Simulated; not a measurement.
**SiB2: what a guessed cell relaxes into**

The task: take a trial cell of SiB2 to zero force and stress.

Method: DFT PBE, scalar-relativistic, plane waves, PAW.

### 1 The starting structure

Symmetry: I-4m2, No. 119, tetragonal system. The conventional cell has a = 3.133 Å, b = 3.133 Å, c = 7.754 Å, α = 90.00°, β = 90.00°, γ = 90.00°. Si (site symmetry -4m2) is surrounded by 4 B at 1.86 Å. Around B (site symmetry 2mm) lie 2 Si at 1.86 Å and 1 B at 1.86 Å.

As a file:

```cif
data_structure
_symmetry_space_group_name_H-M 'P 1'
_symmetry_Int_Tables_number 1
_cell_length_a 4.4656
_cell_length_b 4.4656
_cell_length_c 4.4656
_cell_angle_alpha 138.922
_cell_angle_beta 138.922
_cell_angle_gamma 59.494
_cell_volume 38.07
loop_
_atom_site_label
_atom_site_type_symbol
_atom_site_fract_x
_atom_site_fract_y
_atom_site_fract_z
_atom_site_occupancy
Si1 Si 0.75000 0.25000 0.50000 1
B1 B 0.37990 0.37990 0.00000 1
B2 B 0.62010 0.62010 0.00000 1
```

Recipe of the guess: 3-, 4-connected net, elements by coordination (I-4m2, No. 119). Its size is a rough estimate.

### 2 Probe: one point on a coarse mesh

input.yaml

```yaml
crystal:
  lattice:
    - [-1.56673016, 1.56673016, 3.87714464]
    - [1.56673016, -1.56673016, 3.87714464]
    - [1.56673016, 1.56673016, -3.87714464]
  atoms:
    - { symbol: Si, position: [0.75, 0.25, 0.5] }
    - { symbol: B, position: [0.37989923, 0.37989923, 0.0] }
    - { symbol: B, position: [0.62010077, 0.62010077, 0.0] }
basis:
  ecutwfc: 420
kpoints:
  mp_grid: { grid: [8, 8, 8] }
hamiltonian:
  xc: pbe
scf:
  occupations: { method: gaussian, width: 0.1 }
  lower_state_search: "off"
output:
  forces: true
  stress: true
  eigenvalues: true
```

On the command line:

```
> dft run input.yaml --threads 1 --pin off --max-ram 2560MiB --backend cpu --events-out ev --progress --plain --runs-dir out
```

What it wrote, cut to the lines that bear on the results:

```text
Warning: RAYON_NUM_THREADS=1 ignored (pool sized by the plan → 1); use --threads N
[...]
Pseudopotentials: kind: paw
Pseudopotential: Si, paw, valence charge 4, recommended cutoff 420 eV (normal), Si.paw
Pseudopotential: B, paw, valence charge 3, recommended cutoff 420 eV (normal), B.paw
Functional definition: PBE
[...]
Crystal: 3 atoms, lattice volume = 38.068 Å³
Basis set: ecut = 420 eV, 761 PW (Γ), FFT grids on a1+a3, a2+a3, a3, exchange–correlation on 48×48×60 points (8 copies of the dense FFT grid, shifted against one another)
Bands: 9, of which v1, the nominal top of the filled ones, is band 5 counted from 1 (4 counted from 0)
Symmetry: 8 space group operations
[...]
SCF converged after 6 iterations
Free energy (F): -944.192448 eV
[...]
E sigma→0 (E₀):  -944.188623 eV
Entropy (-TS):   -0.007650 eV (-2.550 meV/atom)
Fermi energy:    5.658508 eV
[...]
--- Forces (eV/Å), atoms counted from 1 ---
  atom   1  Si    -0.00000000     0.00000000     0.00000000
  atom   2  B      0.00000000     0.00000000     4.30889211
  atom   3  B      0.00000000     0.00000000    -4.30889211
[...]
--- Stress (GPa, compression-positive) ---
       36.144174       0.000000       0.000000
        0.000000      36.144174       0.000000
        0.000000       0.000000      -6.687336
  P = ⅓ Tr σ = 21.8670 GPa (218.670 kbar)
--- Band table (eV; the first three rows and the last of 59) ---
  k-point 0: bands = ["-6.5904", "1.5971", "1.7759", "5.2555", "5.2555", "8.2055", "8.2055", "8.8552", "13.4018"]
[...]
```

Wall time 1.5 s (1 thread of Intel Xeon Platinum 8488C (Sapphire Rapids), shared host); peak memory 0.37 GiB.

The probe gives pressure 21.9 GPa, largest force 4.31 eV/Å, gap on this mesh none (metal). A guess like this is first relaxed loosely on the coarse mesh.

(Continued in part 2 of 3.)
